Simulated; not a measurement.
# CH4AlNO: rigid scan of one bond length

How does the energy of CH4AlNO change as one bond is stretched? The task is a rigid scan of one bond length, for CH4AlNO. SMILES: [NH2][AlH][CH]=O.

All numbers are computed with the Python package of the program. Level of theory: PBE0/cc-pVDZ.

## (1) The structure

Bond lengths: N1–Al2 1.848 Å, Al2–C3 1.966 Å, C3–O4 1.122 Å, N1–H5 1.058 Å, N1–H6 1.084 Å, Al2–H7 1.626 Å, C3–H8 1.127 Å. Angles: N1–Al2–C3 119.0°, N1–Al2–H7 120.2°, C3–Al2–H7 120.8°, Al2–N1–H5 111.0°, Al2–N1–H6 109.3°, H5–N1–H6 105.1°, Al2–C3–O4 122.0°, Al2–C3–H8 116.2°, O4–C3–H8 121.7°.

No structure file is read: the coordinates are typed or built in the script.

## (2) The code

scan_ch4alno.py reads:

```python
import dft as az
from ase import Atoms
import numpy as np

atoms = Atoms(["N", "Al", "C", "O", "H", "H", "H", "H"], positions=[
    [-0.535, 1.3969, -0.8968],
    [0.6151, 0.4222, 0.1724],
    [0.1363, -1.423, 0.6526],
    [-0.8021, -1.91, 0.2781],
    [-0.7251, 0.8925, -1.8072],
    [-1.5001, 1.4718, -0.4092],
    [2.014, 1.0783, 0.6804],
    [0.889, -1.9858, 1.2738],
])
molecule = az.Crystal.molecule_from_ase(atoms)

symbols = [site.symbol for site in molecule.cartesian_sites]
start = np.array([site.position_ang for site in molecule.cartesian_sites])
axis = (start[5] - start[0]) / np.linalg.norm(start[5] - start[0])
moving = [5]
lengths, energies = [0.954, 0.997, 1.041, 1.084, 1.127, 1.171, 1.214, 1.279], []
for length in lengths:
    xyz = start.copy()
    xyz[moving] += (length - np.linalg.norm(start[5] - start[0])) * axis
    point = az.Crystal.molecule()
    for symbol, place in zip(symbols, xyz):
        point = point.atom(symbol, place.tolist())
    calc = (
        point.calculation()
        .basis(gaussian="cc-pVDZ")
        .functional("PBE0")
    )
    report = calc.run(threads=1).report
    energies.append(report["free_energy_ev"])
    print(f"r = {length:6.3f} A  E = {energies[-1]:.5f} eV  <S^2> = {abs(report['mean_field']['state']['spin_squared']):.3f}")

fit = np.polynomial.Polynomial.fit(lengths, np.array(energies) - min(energies), 4).convert()
roots = [r.real for r in fit.deriv().roots() if abs(r.imag) < 1e-9 and fit.deriv(2)(r.real) > 0]
r_e = min(roots, key=lambda r: abs(r - lengths[int(np.argmin(energies))]))
print(f"minimum of the fit at {r_e:.4f} A, force constant {fit.deriv(2)(r_e):.2f} eV/A^2")
```

## (3) The calls as engine input

The package turns the script's settings into the engine's input (first run):

```yaml
crystal:
  periodic: [false, false, false]
  atoms:
    - { symbol: "N", position_ang: [-0.535, 1.3969, -0.8968] }
    - { symbol: Al, position_ang: [0.6151, 0.4222, 0.1724] }
    - { symbol: C, position_ang: [0.1363, -1.423, 0.6526] }
    - { symbol: O, position_ang: [-0.8021, -1.91, 0.2781] }
    - { symbol: H, position_ang: [-0.7251, 0.8925, -1.8072] }
    - { symbol: H, position_ang: [-1.384458348904263, 1.4628252205294057, -0.4676259341770608] }
    - { symbol: H, position_ang: [2.014, 1.0783, 0.6804] }
    - { symbol: H, position_ang: [0.889, -1.9858, 1.2738] }
basis:
  gaussian:
    orbitals: cc-pVDZ
hamiltonian:
  xc: pbe0
```

## (4) The run

Started as:

```bash
python scan_ch4alno.py
```

The log of the run:

```text
r =  0.954 A  E = -11226.53504 eV  <S^2> = 0.000
r =  0.997 A  E = -11226.64275 eV  <S^2> = 0.000
r =  1.041 A  E = -11226.65436 eV  <S^2> = 0.000
r =  1.084 A  E = -11226.59262 eV  <S^2> = 0.000
r =  1.127 A  E = -11226.47657 eV  <S^2> = 0.000
r =  1.171 A  E = -11226.31608 eV  <S^2> = 0.000
r =  1.214 A  E = -11226.12949 eV  <S^2> = 0.000
r =  1.279 A  E = -11225.81000 eV  <S^2> = 0.000
minimum of the fit at 1.0248 A, force constant 43.26 eV/A^2
```

Wall time 19 s (1 thread of Arm Neoverse V1, shared host); peak memory 0.21 GiB.

## (5) Inputs of later runs

The engine's inputs for some of the other runs:

Run 5, against run 1:

```diff
@@ -9 +9 @@
-    - { symbol: H, position_ang: [-1.384458348904263, 1.4628252205294057, -0.4676259341770608] }
+    - { symbol: H, position_ang: [-1.5385005861793548, 1.4747802133507757, -0.38979877129721957] }
```

Run 7, against run 1:

```diff
@@ -9 +9 @@
-    - { symbol: H, position_ang: [-1.384458348904263, 1.4628252205294057, -0.4676259341770608] }
+    - { symbol: H, position_ang: [-1.6159669135951524, 1.4807922617638347, -0.3506602558605364] }
```

Run 8, against run 1:

```diff
@@ -9 +9 @@
-    - { symbol: H, position_ang: [-1.384458348904263, 1.4628252205294057, -0.4676259341770608] }
+    - { symbol: H, position_ang: [-1.6738440547678746, 1.485284022072442, -0.32141883628140533] }
```

Lines on the test bed's own set-up are left out of the output.

## (6) What each run gave

The 8 runs, in the order started:

| run | distance (Å) | energy from run 3 (eV) | SCF cycles | CPU time (s) |
| --- | --- | --- | --- | --- |
| 1 | 0.95 | 0.1193 | 19 | 2.4 |
| 2 | 1.00 | 0.0116 | 19 | 2.4 |
| 3 | 1.04 | 0.0000 | 20 | 2.4 |
| 4 | 1.08 | 0.0617 | 17 | 2.2 |
| 5 | 1.13 | 0.1778 | 19 | 2.3 |
| 6 | 1.17 | 0.3383 | 19 | 2.3 |
| 7 | 1.21 | 0.5249 | 19 | 2.3 |
| 8 | 1.28 | 0.8444 | 19 | 2.3 |

## (7) Results

| quantity | value |
| --- | --- |
| bond length at the fit's minimum | 1.0248 Å |
| runs compared | 8 |
| range of energy | 0.844 eV |
| lowest point, distance (Å) | 1.04 |

The lowest point, at 1.04, lies inside the range. The ends stand 0.119 and 0.844 eV above it. The distance scanned is the script's pair 0, 5. Caveats:
- The rest of the molecule is held rigid at a force-field or estimated start geometry, and the basis set is modest; single-reference methods fail as a bond breaks.
- The orbitals are restricted, so S² is zero by construction.
